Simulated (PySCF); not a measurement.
# C₆H₄ClF₃: runs on many settings

Aim: see how C₆H₄ClF₃ (`FC(F)=C(F)C#CCCCl`) answers to the choice of functional, basis, grid and SCF options, and what happens with inputs that are wrong on purpose.

The runs use PySCF 2.14.0, with density-fitted response routines of our own; the level of theory stands in each step. All values are computed, except where a source is named. Atoms count from 0, in the outputs and in this text.

## Step 1: Starting geometry

14 atoms, charge 0, multiplicity 1; geometry from: GFN2-xTB.

Bonds of the start (Å): F0–C1 1.33, C1–F2 1.32, C1–C3 1.34, C3–F4 1.35, C3–C5 1.41, C5–C6 1.20, C6–C7 1.44, C7–C8 1.53, C8–Cl9 1.79, C7–H10 1.09, C7–H11 1.09, C8–H12 1.09, C8–H13 1.09.

## Step 2: J couplings: LC-wPBE/STO-3G

The job: settings as JSON, then the geometry in Å.

```
{"job": {"kind": "j", "xc": "LC-wPBE", "basis": "STO-3G"}, "charge": 0, "multiplicity": 1}
F     -3.019951    -1.529389    -0.891742
C     -3.278968    -0.534713    -0.053437
F     -4.581084    -0.340324     0.069285
C     -2.322918     0.158643     0.570228
F     -2.673934     1.153447     1.408731
C     -0.944377    -0.084956     0.409632
C      0.242938    -0.258204     0.312365
C      1.662850    -0.479481     0.177522
C      2.438464     0.791612     0.517325
Cl     4.191736     0.493841     0.353521
H      1.964445    -1.287975     0.849167
H      1.880798    -0.787317    -0.848502
H      2.256659     1.100492     1.546524
H      2.182664     1.603852    -0.162760
```

With the program's defaults for keys left out, this is: LC-wPBE/STO-3G indirect spin-spin coupling, non-relativistic, gas phase.

Started as:

```sh
$ OMP_NUM_THREADS=1 python probes_run.py task.json out
```

One launch serves the whole session: the jobs run in the order shown.

Output:

```text
coarse grid: 13880 points
cycle   1  E = -977.8901668467  dE =  1.873e+00  |g| = 7.724e-01  |ddm| = 5.341e+00
cycle   2  E = -978.0285843566  dE = -1.384e-01  |g| = 5.600e-01  |ddm| = 1.785e+00
cycle   3  E = -978.1163284824  dE = -8.774e-02  |g| = 4.410e-02  |ddm| = 6.822e-01
cycle   4  E = -978.1168381230  dE = -5.096e-04  |g| = 3.588e-02  |ddm| = 1.019e-01
cycle   5  E = -978.1171878541  dE = -3.497e-04  |g| = 9.038e-03  |ddm| = 4.393e-02
cycle   6  E = -978.1172129700  dE = -2.512e-05  |g| = 1.655e-03  |ddm| = 1.217e-02
cycle   7  E = -978.1172151134  dE = -2.143e-06  |g| = 4.716e-04  |ddm| = 4.591e-03
final grid: 135296 points
cycle   8  E = -978.0198967292  dE = -2.010e-05  |g| = 2.883e-03  |ddm| = 1.374e-02
cycle   9  E = -978.0198998454  dE = -3.116e-06  |g| = 1.855e-03  |ddm| = 6.044e-03
cycle  10  E = -978.0199008330  dE = -9.876e-07  |g| = 2.009e-04  |ddm| = 2.280e-03
cycle  11  E = -978.0199008438  dE = -1.081e-08  |g| = 1.998e-04  |ddm| = 5.075e-04
cycle  12  E = -978.0199008550  dE = -1.113e-08  |g| = 2.557e-05  |ddm| = 2.237e-04
cycle  13  E = -978.0199008553  dE = -3.329e-10  |g| = 7.779e-06  |ddm| = 4.916e-05
converged SCF energy = -978.0199008553

Indirect spin-spin couplings (Hz)
  i      j    bonds     total        FC       PSO       DSO        SD
  0 F    1 C    1   -290.408  -250.193   -27.264     1.630   -14.581
  0 F    2 F    2   -125.141   -41.645   -71.836    -0.020   -11.640
  0 F    3 C    2     19.100    13.395   -10.610     0.074    16.241
  0 F    4 F    3    -80.207    -0.971  -121.827    -1.295    43.886
  0 F    5 C    3    -13.592    -8.715    -0.406     0.189    -4.661
  0 F    6 C    4     15.033     5.592     1.244    -0.026     8.224
  0 F    7 C    5     -1.483    -1.328    -0.024    -0.022    -0.109
  0 F    8 C    6      0.595     0.715     0.012    -0.054    -0.077
  0 F   10 H    6      3.457     4.062    -0.100    -0.138    -0.367
  0 F   11 H    6      1.607     1.942    -0.255     0.134    -0.215
  0 F   12 H    7     -0.477    -0.078     0.119    -0.336    -0.181
  0 F   13 H    7     -0.156    -0.086     0.053    -0.161     0.037
  1 C    2 F    1   -292.199  -251.779   -27.394     1.638   -14.664
  1 C    4 F    2     27.063    17.760    -7.669     0.160    16.812
  1 C   10 H    5      4.076     4.171    -0.017    -0.079         -
  1 C   11 H    5      2.435     2.515    -0.031    -0.049         -
  2 F    3 C    2     14.365    14.412   -15.699     0.020    15.632
  2 F    4 F    3     53.209    12.164    -8.489     0.224    49.310
  2 F    5 C    3    -10.375    -8.147     1.764    -0.267    -3.726
  2 F    6 C    4     10.690     5.379    -1.804    -0.255     7.370
  2 F    7 C    5     -1.404    -1.282     0.119    -0.148    -0.093
  2 F    8 C    6      0.609     0.650     0.134    -0.096    -0.079
  2 F   10 H    6      3.430     4.015     0.348    -0.545    -0.388
  2 F   11 H    6      1.394     1.851     0.295    -0.520    -0.231
  3 C    4 F    1   -265.915  -244.949   -11.378     1.504   -11.092
  3 C   10 H    4     -4.990    -4.879    -0.005    -0.106         -
  3 C   11 H    4     -3.324    -3.204    -0.011    -0.109         -
  3 C   13 H    5      0.160     0.140    -0.006     0.025         -
  4 F    5 C    2     17.201    15.454    -1.347     0.102     2.992
  4 F    6 C    3    -10.026    -5.583     1.137    -0.187    -5.393
  4 F    7 C    4      1.479     1.390     0.101    -0.115     0.103
  4 F    8 C    5     -0.949    -1.025     0.062     0.009     0.006
  4 F   10 H    5     -3.280    -3.599     0.491    -0.481     0.309
  4 F   11 H    5     -1.877    -2.153     0.619    -0.660     0.317
  4 F   12 H    6      0.465     0.094     0.034     0.257     0.080
  4 F   13 H    6      0.227     0.096     0.173     0.091    -0.133
  5 C   10 H    3      7.792     7.866     0.211    -0.285         -
  5 C   11 H    3      6.689     6.759     0.209    -0.278         -
  5 C   12 H    4     -0.377    -0.286    -0.081    -0.010         -
  5 C   13 H    4     -0.379    -0.289    -0.082    -0.008         -
  6 C   10 H    2    -13.744   -13.696    -0.046    -0.002         -
  6 C   11 H    2    -12.880   -12.842    -0.038    -0.000         -
  6 C   12 H    3      1.419     1.147     0.102     0.170         -
  6 C   13 H    3      1.382     1.126     0.092     0.164         -
  7 C   10 H    1    110.340   109.332    -0.021     1.029         -
  7 C   11 H    1    110.047   109.041    -0.025     1.031         -
  7 C   12 H    2     -3.897    -3.843     0.004    -0.057         -
  7 C   13 H    2     -3.912    -3.859     0.004    -0.058         -
  8 C   10 H    2     -6.632    -6.566    -0.040    -0.026         -
  8 C   11 H    2     -6.532    -6.463    -0.040    -0.029         -
  8 C   12 H    1    118.232   117.753    -0.561     1.040         -
  8 C   13 H    1    118.117   117.639    -0.562     1.040         -
 10 H   11 H    2    -16.865   -15.638     0.599    -1.827         -
 10 H   12 H    3      2.774     2.806     0.090    -0.122         -
 10 H   13 H    3      8.453    10.431     0.634    -2.611         -
 11 H   12 H    3      8.428    10.406     0.632    -2.610         -
 11 H   13 H    3      2.832     2.861     0.088    -0.116         -
 12 H   13 H    2    -12.340   -10.964     0.497    -1.873         -
```

It took 49 s on 1 thread of Intel Xeon at 2.50GHz, shared host; peak memory 0.49 GiB.

It converged, yet the result is unsound: the state lies near a triplet instability (lowest triplet Hessian root 0.049 Eh), which can inflate the couplings, so they are set aside; the basis STO-3G is minimal.

## Step 3: Indirect couplings: PBE0/MINI

Settings changed since step 2:

```diff
@@ -1,2 +1,2 @@
-{"job": {"kind": "j", "xc": "LC-wPBE", "basis": "STO-3G"}, "charge": 0, "multiplicity": 1}
+{"job": {"kind": "j", "xc": "PBE0", "basis": "MINI", "scf": {"conv": 0.1, "max_cycle": 75}}, "charge": 0, "multiplicity": 1}
 F     -3.019951    -1.529389    -0.891742
```

Method: PBE0/MINI indirect spin-spin coupling, non-relativistic, gas phase.

Output:

```text
final grid: 135296 points
cycle   1  E = -983.7374166503  dE =  1.708e+00  |g| = 6.465e-01  |ddm| = 6.264e+00
cycle   2  E = -983.6658508626  dE =  7.157e-02  |g| = 8.544e-01  |ddm| = 2.388e+00
cycle   3  E = -983.8905724125  dE = -2.247e-01  |g| = 1.290e-01  |ddm| = 1.397e+00
cycle   4  E = -983.8949398855  dE = -4.367e-03  |g| = 6.710e-02  |ddm| = 2.998e-01
converged SCF energy = -983.8949398855

Indirect spin-spin couplings (Hz)
  i      j    bonds     total        FC       PSO       DSO        SD
  0 F    1 C    1   -385.030  -335.657   -36.852     1.512   -14.034
  0 F    2 F    2   -127.883   -49.720  -100.589    -0.187    22.612
  0 F    3 C    2      9.066     9.950   -15.676     0.066    14.726
  0 F    4 F    3   -216.626   -17.006  -251.080    -1.316    52.776
  0 F    5 C    3    -12.926    -8.448    -0.874     0.175    -3.780
  0 F    6 C    4     16.949     5.124     3.451    -0.026     8.401
  0 F    7 C    5     -1.255    -1.272     0.034    -0.021     0.004
  0 F    8 C    6      0.671     0.809    -0.021    -0.053    -0.065
  0 F   10 H    6      2.874     3.297    -0.067    -0.128    -0.229
  0 F   11 H    6      1.345     1.621    -0.213     0.136    -0.199
  0 F   12 H    7     -0.441    -0.057     0.116    -0.330    -0.170
  1 C    2 F    1   -384.988  -333.555   -38.141     1.519   -14.810
  1 C    4 F    2     20.515    16.952   -13.863     0.152    17.274
  1 C   10 H    5      2.082     2.178    -0.023    -0.073         -
  1 C   11 H    5      1.247     1.326    -0.035    -0.045         -
  2 F    3 C    2      2.681    11.855   -23.482     0.017    14.290
  2 F    4 F    3     97.436    14.223     7.336     0.148    75.730
  2 F    5 C    3     -9.925    -8.204     1.185    -0.262    -2.643
  2 F    6 C    4      8.239     4.621    -3.343    -0.251     7.212
  2 F    7 C    5     -1.181    -1.225     0.168    -0.147     0.022
  2 F    8 C    6      0.661     0.651     0.193    -0.096    -0.088
  2 F   10 H    6      3.015     3.387     0.434    -0.539    -0.267
  2 F   11 H    6      1.132     1.499     0.383    -0.517    -0.233
  2 F   13 H    7      0.202    -0.051     0.558    -0.328     0.023
  3 C    4 F    1   -356.793  -330.145   -18.548     1.386    -9.486
  3 C   10 H    4     -2.582    -2.475    -0.011    -0.096         -
  3 C   11 H    4     -1.881    -1.764    -0.019    -0.099         -
  4 F    5 C    2     14.232    14.739    -3.137     0.088     2.542
  4 F    6 C    3     -4.204    -1.589     2.371    -0.184    -4.802
  4 F    7 C    4      0.471     0.514     0.030    -0.114     0.041
  4 F   10 H    5     -1.765    -2.152     0.633    -0.470     0.224
  4 F   11 H    5      0.333    -0.202     0.801    -0.643     0.377
  4 F   12 H    6      0.335     0.004     0.075     0.238     0.017
  4 F   13 H    6      0.191    -0.003     0.255     0.078    -0.139
  5 C   10 H    3      4.433     4.534     0.150    -0.252         -
  5 C   11 H    3      3.980     4.078     0.148    -0.246         -
  5 C   12 H    4     -0.266    -0.159    -0.107    -0.001         -
  5 C   13 H    4     -0.267    -0.159    -0.109     0.001         -
  6 C   10 H    2     -8.991    -8.982    -0.043     0.034         -
  6 C   11 H    2     -8.451    -8.459    -0.029     0.036         -
  6 C   12 H    3      1.090     0.797     0.117     0.175         -
  6 C   13 H    3      1.049     0.777     0.104     0.169         -
  7 C   10 H    1     76.038    74.673     0.238     1.127         -
  7 C   11 H    1     75.829    74.464     0.235     1.129         -
  7 C   12 H    2     -2.942    -2.911    -0.003    -0.028         -
  7 C   13 H    2     -2.960    -2.929    -0.003    -0.029         -
  8 C   10 H    2     -4.748    -4.707    -0.051     0.010         -
  8 C   11 H    2     -4.681    -4.637    -0.051     0.007         -
  8 C   12 H    1     81.416    80.650    -0.398     1.164         -
  8 C   13 H    1     81.296    80.530    -0.398     1.164         -
 10 H   11 H    2     -9.991    -9.198     0.662    -1.455         -
 10 H   12 H    3      1.911     1.834     0.101    -0.023         -
 10 H   13 H    3      5.207     7.006     0.625    -2.424         -
 11 H   12 H    3      5.193     6.994     0.623    -2.423         -
 11 H   13 H    3      1.953     1.872     0.099    -0.018         -
 12 H   13 H    2     -7.917    -6.994     0.552    -1.475         -
```

Run time: 30 s. Hardware: 1 thread of Intel Xeon at 2.50GHz, shared host; peak memory 0.68 GiB.

A normal end doesn't make this result sound: the SCF threshold of 0.1 Eh is far too loose; the basis MINI is minimal.

(Part 1 of 2 ends here.)
